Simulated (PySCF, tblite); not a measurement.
**C₅H₁₀GeN₂: geometry, infrared bands and NMR shifts**

Wanted: the infrared bands and NMR shifts of C₅H₁₀GeN₂ (`CN[C@@H]1C[C@H](C#N)[GeH2]1`), by calculation.

Computed with tblite 0.8.0 and PySCF 2.14.0, with density-fitted response routines of our own, on a single molecule in the gas phase. Atoms count from 0, in the outputs and in this text.

**1. The molecule as given**

18 atoms, charge 0, multiplicity 1; geometry from: force field or distance geometry start.

Bonds of the start (Å): C0–N1 1.43, N1–C2 1.41, C2–C3 1.51, C3–C4 1.51, C4–C5 1.46, C5–N6 1.15, C4–Ge7 1.95, Ge7–C2 1.92, C0–H8 1.09, C0–H9 1.11, C0–H10 1.12, N1–H11 1.05, C2–H12 1.14, C3–H13 1.11, C3–H14 1.11, C4–H15 1.12, Ge7–H16 1.55, Ge7–H17 1.53.

**2. Geometry optimisation with GFN2-xTB**

Job settings and geometry (Å):

```
{"job": {"kind": "relax", "xc": "GFN2-xTB", "basis": "xTB"}, "charge": 0, "multiplicity": 1}
C      2.236200     0.100900    -1.012400
N      1.718200    -0.090500     0.311800
C      0.319200    -0.079300     0.474900
C     -0.479700    -1.093800    -0.303800
C     -1.739900    -0.311900    -0.003600
C     -2.845500    -0.495600    -0.937000
N     -3.706900    -0.631000    -1.682500
Ge    -0.706300     1.295700    -0.394500
H      1.544600     0.572300    -1.714800
H      3.151800     0.714800    -0.918100
H      2.588400    -0.905100    -1.368300
H      2.217200     0.462000     1.048400
H      0.075400    -0.082900     1.588300
H     -0.473100    -2.128600     0.107400
H     -0.271600    -1.041500    -1.394000
H     -2.105600    -0.341600     1.058200
H     -1.056900     2.519400     0.484700
H     -0.474300     1.543000    -1.885800
```

Launch:

```
$ OMP_NUM_THREADS=1 python probes_run.py task.json out
```

One launch serves the whole session: the jobs run in the order shown.

Standard output:

```text
step      E/eV     max force
  0    -638.02616    3.705
  1    -638.43044    1.969
  2    -638.48556    5.984
  3    -638.66883    1.663
  4    -638.74834    1.238
  5    -638.81971    0.441
  6    -638.85284    0.520
  7    -638.90317    0.866
  8    -638.94037    0.809
  9    -638.96838    0.365
 10    -638.98624    0.377
 11    -639.00144    0.363
 12    -639.01684    0.348
 13    -639.03011    0.253
 14    -639.03815    0.233
 15    -639.04402    0.195
 16    -639.05028    0.233
 17    -639.05609    0.254
 18    -639.06080    0.204
 19    -639.06469    0.169
 20    -639.06922    0.219
 21    -639.07583    0.302
 22    -639.08395    0.312
 23    -639.09140    0.226
 24    -639.09711    0.176
 25    -639.10135    0.181
 26    -639.10504    0.190
 27    -639.10832    0.128
 28    -639.11075    0.111
 29    -639.11262    0.110
 30    -639.11488    0.185
 31    -639.11781    0.201
 32    -639.12073    0.165
 33    -639.12304    0.136
 34    -639.12501    0.105
 35    -639.12735    0.178
 36    -639.13134    0.229
 37    -639.13838    0.355
 38    -639.14793    0.458
 39    -639.15636    0.354
 40    -639.16413    0.219
 41    -639.16562    0.271
 42    -639.16954    0.299
 43    -639.17239    0.180
 44    -639.17881    0.127
 45    -639.18132    0.136
 46    -639.18377    0.112
 47    -639.18546    0.106
 48    -639.18729    0.106
 49    -639.18920    0.137
 50    -639.19077    0.166
 51    -639.19174    0.104
 52    -639.19249    0.066
 53    -639.19328    0.062
 54    -639.19392    0.084
 55    -639.19450    0.054
 56    -639.19489    0.051
 57    -639.19519    0.050
 58    -639.19554    0.052
 59    -639.19595    0.060
 60    -639.19631    0.055
 61    -639.19657    0.044
 62    -639.19676    0.043
 63    -639.19696    0.044
 64    -639.19725    0.048
 65    -639.19761    0.051
 66    -639.19795    0.060
 67    -639.19821    0.049
 68    -639.19844    0.045
 69    -639.19872    0.047
 70    -639.19905    0.057
 71    -639.19937    0.071
 72    -639.19963    0.057
 73    -639.19987    0.035
 74    -639.20013    0.044
 75    -639.20040    0.041
 76    -639.20063    0.060
 77    -639.20084    0.041
 78    -639.20111    0.044
 79    -639.20144    0.050
 80    -639.20189    0.049
 81    -639.20225    0.036
 82    -639.20251    0.038
 83    -639.20279    0.063
 84    -639.20305    0.056
 85    -639.20324    0.054
 86    -639.20338    0.034
 87    -639.20350    0.028
 88    -639.20360    0.033
 89    -639.20368    0.049
 90    -639.20377    0.022
 91    -639.20388    0.023
 92    -639.20400    0.036
 93    -639.20412    0.031
 94    -639.20421    0.021
 95    -639.20428    0.024
 96    -639.20436    0.036
 97    -639.20447    0.047
 98    -639.20460    0.038
 99    -639.20472    0.023
100    -639.20480    0.020
101    -639.20486    0.027
102    -639.20492    0.025
103    -639.20499    0.018
104    -639.20506    0.018
105    -639.20510    0.021
106    -639.20513    0.016
107    -639.20515    0.012
108    -639.20517    0.019
109    -639.20518    0.010
```

Step by step: (not every step is listed)

```tsv
step	energy from step 0 (eV)	largest force (eV/Å)
0	0.0000	3.7053
1	-0.4043	1.9689
2	-0.4594	5.9837
3	-0.6427	1.6632
4	-0.7222	1.2379
5	-0.7935	0.4414
6	-0.8267	0.5199
7	-0.8770	0.8663
8	-0.9142	0.8091
17	-1.0299	0.2541
26	-1.0789	0.1904
35	-1.1012	0.1777
44	-1.1526	0.1269
53	-1.1671	0.0621
62	-1.1706	0.0434
71	-1.1732	0.0712
80	-1.1757	0.0487
89	-1.1775	0.0490
98	-1.1784	0.0381
104	-1.1789	0.0181
105	-1.1789	0.0214
106	-1.1790	0.0158
107	-1.1790	0.0122
108	-1.1790	0.0190
109	-1.1790	0.0095
```

Close pairs (by a distance rule), those that changed most:

```tsv
bond	before (Å)	after (Å)	change (Å)
C2–Ge7	1.923	2.090	+0.167
C4–Ge7	1.951	2.029	+0.078
C2–H12	1.140	1.094	-0.045
C4–C5	1.459	1.420	-0.038
C0–H10	1.124	1.089	-0.035
N1–H11	1.047	1.014	-0.034
C4–H15	1.123	1.092	-0.031
C3–C4	1.513	1.541	+0.028
```

The final coordinates are the input of the step that follows.

**3. Infrared spectrum with GFN2-xTB**

Job settings and geometry (Å):

```
{"job": {"kind": "ir", "xc": "GFN2-xTB", "basis": "xTB"}, "charge": 0, "multiplicity": 1}
C      2.215048     0.056475    -1.113607
N      1.837259    -0.178834     0.259737
C      0.465742    -0.011610     0.554618
C     -0.495547    -1.074703     0.002556
C     -1.816602    -0.288632    -0.111832
C     -2.615418    -0.659560    -1.225994
N     -3.223104    -0.933687    -2.158656
Ge    -0.795721     1.461206    -0.226150
H      1.911056     1.062385    -1.454499
H      3.293715    -0.042505    -1.212416
H      1.740503    -0.682692    -1.757616
H      2.416082     0.373117     0.882709
H      0.341985     0.049883     1.640145
H     -0.559821    -1.959743     0.636589
H     -0.177126    -1.394231    -0.988997
H     -2.408899    -0.353768     0.803790
H     -1.384251     2.614883     0.585353
H     -0.753659     1.968333    -1.656904
```

Standard output:

```text
mode    cm-1     km/mol
  1      47.2      2.33
  2      82.4      1.85
  3     109.6      4.69
  4     180.2      1.95
  5     202.6      1.45
  6     246.7      0.94
  7     278.0     24.64
  8     309.1     17.46
  9     380.2     30.03
 10     410.0     23.93
 11     447.7     19.13
 12     487.1      6.71
 13     513.9    304.54
 14     555.3     75.69
 15     581.8     17.61
 16     622.0     22.34
 17     748.7    357.99
 18     805.6    197.67
 19     896.2     15.44
 20     940.4     17.19
 21     998.8     18.07
 22    1025.4     13.56
 23    1034.1     13.21
 24    1070.1      2.74
 25    1098.1     33.19
 26    1109.1     31.93
 27    1127.9     28.04
 28    1192.6     10.52
 29    1220.6      6.33
 30    1241.0     43.76
 31    1282.7     13.16
 32    1341.0     30.94
 33    1395.2     17.99
 34    1415.8      1.16
 35    1473.0      5.17
 36    1478.5      6.28
 37    1492.8     10.45
 38    1770.4    396.64
 39    1899.4    552.79
 40    2381.5    352.41
 41    2810.4     63.61
 42    2913.6     35.93
 43    2934.5     24.43
 44    2980.6     55.49
 45    3005.2      9.91
 46    3015.6     37.10
 47    3034.5     27.57
 48    3375.8      4.13
```

Which atoms move in the most intense modes:

```tsv
cm⁻¹	km/mol	atoms
514	304.5	H17 44 %, H16 10 %
555	75.7	C5 31 %, H17 13 %
749	358.0	H11 54 %, N1 14 %
806	197.7	H16 37 %, H17 36 %, H11 12 %
1770	396.6	H16 76 %, H17 23 %
1899	552.8	H17 75 %, H16 23 %
2382	352.4	C5 60 %, N6 39 %
2810	63.6	H8 93 %
```

**4. Shielding tensors: PBE0/pcSseg-1**

Settings changed since step 3:

```diff
@@ -1,2 +1,2 @@
-{"job": {"kind": "ir", "xc": "GFN2-xTB", "basis": "xTB"}, "charge": 0, "multiplicity": 1}
+{"job": {"kind": "nmr", "xc": "PBE0", "basis": "pcSseg-1"}, "charge": 0, "multiplicity": 1}
 C      2.215048     0.056475    -1.113607
```

Method: GIAO PBE0/pcSseg-1 NMR shielding, non-relativistic, gas phase.

Standard output:

```text
coarse grid: 68280 points
cycle   1  E = -2382.0163460098  dE =  3.393e-01  |g| = 9.633e-01  |ddm| = 4.034e+00
cycle   2  E = -2381.8511449891  dE =  1.652e-01  |g| = 1.269e+00  |ddm| = 1.649e+00
cycle   3  E = -2382.0897026940  dE = -2.386e-01  |g| = 3.680e-01  |ddm| = 1.275e+00
cycle   4  E = -2382.1167946059  dE = -2.709e-02  |g| = 1.015e-01  |ddm| = 3.041e-01
cycle   5  E = -2382.1185706534  dE = -1.776e-03  |g| = 2.645e-02  |ddm| = 1.047e-01
cycle   6  E = -2382.1187456376  dE = -1.750e-04  |g| = 6.726e-03  |ddm| = 3.381e-02
cycle   7  E = -2382.1187547607  dE = -9.123e-06  |g| = 1.338e-03  |ddm| = 7.807e-03
final grid: 144784 points
cycle   8  E = -2382.1187726161  dE = -2.201e-08  |g| = 1.541e-03  |ddm| = 3.991e-03
cycle   9  E = -2382.1187721684  dE =  4.477e-07  |g| = 2.132e-03  |ddm| = 3.430e-03
cycle  10  E = -2382.1187731390  dE = -9.706e-07  |g| = 4.555e-04  |ddm| = 1.956e-03
cycle  11  E = -2382.1187731832  dE = -4.422e-08  |g| = 8.894e-05  |ddm| = 3.839e-04
cycle  12  E = -2382.1187731847  dE = -1.456e-09  |g| = 8.383e-06  |ddm| = 7.768e-05
cycle  13  E = -2382.1187731847  dE = -5.912e-12  |g| = 5.618e-06  |ddm| = 1.571e-05
converged SCF energy = -2382.1187731847

GIAO shielding tensors (ppm)
atom      isotropic    diamagn.    paramagn.     s11        s22        s33       span
  0 C      146.751     246.725     -99.974    111.839    147.783    180.630     68.790
  1 N      204.742     318.299    -113.557    162.271    195.559    256.396     94.125
  2 C      113.358     246.625    -133.267     60.424    129.724    149.925     89.501
  3 C      148.373     248.637    -100.264    113.053    158.314    173.751     60.698
  4 C      180.951     254.548     -73.597    165.468    183.461    193.923     28.455
  5 C       59.929     257.676    -197.747    -59.010    -57.393    296.189    355.199
  6 N      -27.602     340.168    -367.770   -190.933   -166.282    274.410    465.343
  7 Ge    1448.284    2756.860   -1308.576   1316.629   1403.751   1624.472    307.843
  8 H       29.573      30.030      -0.457     26.137     28.549     34.034      7.898
  9 H       28.748      27.663       1.085     24.043     26.541     35.661     11.618
 10 H       28.764      30.233      -1.469     24.704     27.700     33.889      9.186
 11 H       30.903      32.088      -1.185     21.047     30.238     41.423     20.376
 12 H       27.161      31.577      -4.417     23.489     28.608     29.385      5.897
 13 H       29.058      30.605      -1.547     24.148     26.905     36.120     11.972
 14 H       28.883      32.374      -3.490     25.322     30.106     31.221      5.899
 15 H       29.730      29.378       0.351     24.837     28.356     35.995     11.158
 16 H       26.518      29.123      -2.605     20.178     21.401     37.976     17.799
 17 H       26.242      29.535      -3.293     21.002     21.958     35.766     14.764
```

It took 70 s on 1 thread of Arm Neoverse N1, shared host; peak memory 0.91 GiB.

Shifts follow as δ = σ(reference) − σ, with reference shieldings (ppm) from runs at the same level and on the same kind of geometry: ¹H TMS 31.72, ¹³C TMS 186.9, ¹⁵N NH3 267.7, ⁷³Ge GeMe4 1331. The references are single molecules in the gas phase, so shifts against H2O, NH3, PH3, H3PO4 or CFCl3 are not on the usual liquid scales and can be off by tens of ppm. Atoms listed in one row are averaged.

```tsv
atoms	environment	σ (ppm)	δ (ppm)
C5	nitrile carbon	59.9	127.0
C2	sp3 CH bonded to Ge and N	113.4	73.6
C0	methyl carbon bonded to N	146.8	40.2
C3	sp3 CH2 in a ring	148.4	38.6
C4	sp3 CH bonded to Ge, α to a nitrile	181.0	6.0
H17	hydrogen on a germanium bonded to 2 C, in a 4-membered ring	26.24	5.47
H16	hydrogen on a germanium bonded to 2 C, in a 4-membered ring	26.52	5.20
H12	hydrogen on an sp3 CH bonded to Ge and N	27.16	4.56
H14	hydrogen on an sp3 CH2 in a ring	28.88	2.83
H8, H9, H10	hydrogen on a methyl carbon bonded to N	29.03	2.69
H13	hydrogen on an sp3 CH2 in a ring	29.06	2.66
H15	hydrogen on an sp3 CH bonded to Ge, α to a nitrile	29.73	1.99
H11	hydrogen on an amine nitrogen	30.90	0.81
N6	nitrile nitrogen	-27.6	295.3
N1	amine nitrogen	204.7	63.0
Ge7	germanium bonded to 2 C, 2 H, in a 4-membered ring	1448	-117
```

The run also stored atomic charges by several schemes (e):

```tsv
atoms	Mulliken	IAO	Hirshfeld	ESP fit
C0	-0.12	-0.30	-0.07	-0.09
N1	-0.44	-0.37	-0.15	-0.66
C2	-0.24	-0.18	-0.03	0.09
C3	-0.07	-0.25	-0.07	-0.13
C4	-0.54	-0.38	-0.09	-0.32
C5	0.16	0.14	0.06	0.37
N6	-0.26	-0.28	-0.26	-0.50
Ge7	0.36	0.48	0.31	0.28
```

Mayer bond orders: C0–N1 0.99, N1–C2 1.05, C2–C3 0.94, C3–C4 0.94, C4–C5 1.00, C5–N6 3.06, C4–Ge7 0.82, Ge7–C2 0.90.

Ring of atoms C2, C3, C4, Ge7: NICS(0) -4.0, NICS(1) -2.3, NICS(1)zz 3.2 ppm (means of both faces).

**5. Outcome**

```
                                                              quantity                                               value
                             strongest single infrared mode (GFN2-xTB)                               1899 cm⁻¹, 553 km/mol
                                          zero-point energy (GFN2-xTB)                                       85.7 kcal/mol
                                ¹³C shifts against TMS (PBE0/pcSseg-1)                    127.0, 73.6, 40.2, 38.6, 6.0 ppm
¹H shifts against TMS (PBE0/pcSseg-1, means over atoms taken as alike)  5.47, 5.20, 4.56, 2.83, 2.69, 2.66, 1.99, 0.81 ppm
                                ¹⁵N shifts against NH3 (PBE0/pcSseg-1)                                     295.3, 63.0 ppm
                             ⁷³Ge shifts against GeMe4 (PBE0/pcSseg-1)                                            -117 ppm
```

In words: Relaxing lowered the energy by 1.179 eV in 109 steps; the close pair that moved most is C2–Ge7, from 1.923 to 2.090 Å. No mode is imaginary among the 48: a minimum at this level. The strongest single mode, at 1899 cm⁻¹, moves mainly H17. GFN2-xTB is a fitted tight-binding method: band positions and strengths are rough. Its intensities can rank the bands wrongly. At PBE0/pcSseg-1: The largest span, 465 ppm, is at N6, where the paramagnetic term is -368 ppm. Spin-orbit coupling is left out, which matters for shieldings and couplings at and beside the heavy atoms.
